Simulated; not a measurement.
**Sn2PdAu: optics and the fine band structure**

Method: DFT LDA, frozen-core PAW and all-electron LAPW, scalar-relativistic unless said.

## (1) The structure to begin with

The structure is trigonal, space group P-3m1 (No. 164). The conventional cell has a = 4.163 Å, b = 4.163 Å, c = 5.698 Å, α = 90.00°, β = 90.00°, γ = 120.00°. Sn (site symmetry 3m) has 3 Pd at 2.75 Å and 3 Au at 2.84 Å as nearest neighbours. Pd (site symmetry -3m) is surrounded by 6 Sn at 2.75 Å and 2 Au at 2.85 Å. Around Au (site symmetry -3m) lie 6 Sn at 2.84 Å and 2 Pd at 2.85 Å.

Coordinates:

```
Sn Pd Au
1.0
     4.16302    0.00000    0.00000
    -2.08151    3.60528    0.00000
     0.00000    0.00000    5.69830
Sn Pd Au
2 1 1
Direct
  0.33333 0.66667 0.23547
  0.66667 0.33333 0.76453
  0.00000 0.00000 0.00000
  0.00000 0.00000 0.50000
```

Cartesian axes are those of the input's lattice vectors. The structure comes from a database and needn't be the usual phase.

## (2) Cell and atoms relaxed, PAW

input.yaml reads:

```yaml
crystal:
  lattice:
    - [4.16301775127, 0.0, 0.0]
    - [-2.08150887564, 3.60527912901, 0.0]
    - [0.0, 0.0, 5.69829688]
  atoms:
    - { symbol: Sn, position: [0.333333333333, 0.666666666667, 0.23546963] }
    - { symbol: Sn, position: [0.666666666667, 0.333333333333, 0.76453037] }
    - { symbol: Pd, position: [0.0, 0.0, 0.0] }
    - { symbol: Au, position: [0.0, 0.0, 0.5] }
kpoints:
  mp_grid: { grid: [10, 10, 6] }
scf:
  occupations: { method: fermi_dirac, width: 0.08 }
hamiltonian:
  xc: lda
  pseudopotentials: { kind: paw }
relax:
  f_tol: 0.002
  max_steps: 80
  cell: {}
output:
  forces: true
  stress: true
```

Command:

```bash
$ dft run input.yaml --threads 2 --pin off --max-ram 6144MiB --backend cpu --events-out ev --progress --plain --runs-dir out
```

What time and memory should one allow on 2 threads of Arm Neoverse V1, shared host?

About 34 s, with a peak of 0.5 GiB.
